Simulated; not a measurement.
# BFH2S: interaction energy of a dimer with the counterpoise correction in Python

How strongly do two molecules of BFH2S bind, and how much of that is basis error? The task is the interaction energy of a dimer with the counterpoise correction, for BFH2S.

Program: an electronic-structure code through its Python package. Level of theory: r2SCAN+D4/def2-SVP. These are calculated values, not measurements.

### 1 Starting point

Bond lengths: F1–B2 1.397 Å, B2–S3 1.858 Å, B2–H4 1.156 Å, S3–H5 1.389 Å. Angles: F1–B2–S3 119.0°, F1–B2–H4 123.9°, S3–B2–H4 117.0°, B2–S3–H5 93.5°.

No structure file is read: the coordinates are typed or built in the script.

### 2 The code

Contents of run_dimer.py:

```python
# -*- coding: utf-8 -*-
'''Binding of a BFH2S dimer at a trial geometry.'''

import dft as az

BASIS_SET = 'def2-SVP'
FUNCTIONAL = 'r2SCAN'
VDW = 'd4'

FIRST = [
    ('F', (-1.3156, -0.3697, -1.0324)),
    ('B', (-0.3837, -0.4422, 0.0058)),
    ('S', (1.3149, 0.2643, -0.2557)),
    ('H', (-0.5869, -0.9591, 1.0202)),
    ('H', (0.9712, 1.5066, 0.2622)),
]
SECOND = [
    ('F', (4.9846, -1.4737, -0.7556)),
    ('B', (4.8803, -1.8839, 0.5757)),
    ('S', (3.2559, -1.6864, 1.456)),
    ('H', (5.7633, -2.3063, 1.1916)),
    ('H', (2.8231, -2.9639, 1.1241)),
]

def energy(atoms, ghosts=()):
    molecule = az.Crystal.molecule()
    for symbol, xyz in atoms:
        molecule = molecule.atom(symbol, xyz)
    calc = (
        molecule.calculation()
        .basis(gaussian=BASIS_SET)
        .functional(FUNCTIONAL, dispersion=VDW)
    )
    deck = calc.input()
    if ghosts:
        deck = deck.set(az.key.basis.gaussian.ghost_atoms, [{'symbol': s, 'position_ang': list(xyz)} for s, xyz in ghosts])
    return az.Session.from_dict(deck).plan().execute().report['free_energy_ev']

# ghost atoms carry the functions of the partner
both = energy(FIRST + SECOND)
alone = energy(FIRST) + energy(SECOND)
ghosted = energy(FIRST, SECOND) + energy(SECOND, FIRST)
print(f'dimer {both:.6f} eV')
print(f'interaction, uncorrected   {23.060548 * (both - alone):8.3f} kcal/mol')
print(f'interaction, counterpoise  {23.060548 * (both - ghosted):8.3f} kcal/mol')
print(f'basis-set superposition    {23.060548 * (alone - ghosted):8.3f} kcal/mol')
```

### 3 The input behind the calls

The package turns the script's settings into the engine's input (first run):

```yaml
crystal:
  periodic: [false, false, false]
  atoms:
    - { symbol: F, position_ang: [-1.3156, -0.3697, -1.0324] }
    - { symbol: B, position_ang: [-0.3837, -0.4422, 0.0058] }
    - { symbol: S, position_ang: [1.3149, 0.2643, -0.2557] }
    - { symbol: H, position_ang: [-0.5869, -0.9591, 1.0202] }
    - { symbol: H, position_ang: [0.9712, 1.5066, 0.2622] }
    - { symbol: F, position_ang: [4.9846, -1.4737, -0.7556] }
    - { symbol: B, position_ang: [4.8803, -1.8839, 0.5757] }
    - { symbol: S, position_ang: [3.2559, -1.6864, 1.456] }
    - { symbol: H, position_ang: [5.7633, -2.3063, 1.1916] }
    - { symbol: H, position_ang: [2.8231, -2.9639, 1.1241] }
basis:
  gaussian:
    orbitals: def2-SVP
hamiltonian:
  xc: r2scan
  dispersion: d4
```

### 4 Launch

Started as:

```bash
$ python run_dimer.py
```

Standard output:

```text
dimer -28507.909942 eV
interaction, uncorrected      4.068 kcal/mol
interaction, counterpoise     5.195 kcal/mol
basis-set superposition       1.127 kcal/mol
```

It took 9.6 s on 1 thread of Intel Xeon 6975P-C (Granite Rapids), shared host; peak memory 0.23 GiB.

### 5 What changed from run to run

The engine's inputs for some of the other runs:

Run 2, against run 1:

```diff
@@ -9,5 +8,0 @@
-    - { symbol: F, position_ang: [4.9846, -1.4737, -0.7556] }
-    - { symbol: B, position_ang: [4.8803, -1.8839, 0.5757] }
-    - { symbol: S, position_ang: [3.2559, -1.6864, 1.456] }
-    - { symbol: H, position_ang: [5.7633, -2.3063, 1.1916] }
-    - { symbol: H, position_ang: [2.8231, -2.9639, 1.1241] }
```

Run 3, against run 1:

```diff
@@ -4,5 +3,0 @@
-    - { symbol: F, position_ang: [-1.3156, -0.3697, -1.0324] }
-    - { symbol: B, position_ang: [-0.3837, -0.4422, 0.0058] }
-    - { symbol: S, position_ang: [1.3149, 0.2643, -0.2557] }
-    - { symbol: H, position_ang: [-0.5869, -0.9591, 1.0202] }
-    - { symbol: H, position_ang: [0.9712, 1.5066, 0.2622] }
```

Run 5, against run 1:

```diff
@@ -4,5 +3,0 @@
-    - { symbol: F, position_ang: [-1.3156, -0.3697, -1.0324] }
-    - { symbol: B, position_ang: [-0.3837, -0.4422, 0.0058] }
-    - { symbol: S, position_ang: [1.3149, 0.2643, -0.2557] }
-    - { symbol: H, position_ang: [-0.5869, -0.9591, 1.0202] }
-    - { symbol: H, position_ang: [0.9712, 1.5066, 0.2622] }
@@ -16,0 +12,6 @@
+    ghost_atoms:
+      - { symbol: F, position_ang: [-1.3156, -0.3697, -1.0324] }
+      - { symbol: B, position_ang: [-0.3837, -0.4422, 0.0058] }
+      - { symbol: S, position_ang: [1.3149, 0.2643, -0.2557] }
+      - { symbol: H, position_ang: [-0.5869, -0.9591, 1.0202] }
+      - { symbol: H, position_ang: [0.9712, 1.5066, 0.2622] }
```

Lines on the test bed's own set-up are left out of the output.

A comment line of the script is reworded here; the code is as run.

### 6 The runs side by side

The 5 runs, in the order started:

```tsv
run	system	ghost atoms	energy (eV)	SCF cycles	CPU time (s)
1	B2F2H4S2	not set	-28507.9099	15	2.8
2	BFH2S	not set	-14254.0431	14	0.81
3	BFH2S	not set	-14254.0432	14	1.1
4	BFH2S	a list of 5	-14254.0638	15	2.4
5	BFH2S	a list of 5	-14254.0714	15	2.1
```

Totals carry meaning only in balanced differences at one level of theory.

### 7 Summary of results

```
                        quantity           value
 interaction energy, uncorrected  4.068 kcal/mol
interaction energy, counterpoise  5.195 kcal/mol
                   runs compared               5
```

What this shows: The pair is unbound at this geometry and level. Uncorrected it is 4.068 kcal/mol, with the counterpoise correction 5.195 kcal/mol; the difference, 1.13 kcal/mol, is the superposition error. The pose is repulsive. The dimer is a generated trial pose of unrelaxed monomers, not a minimum, so the figure is no binding energy, and the basis set is small.
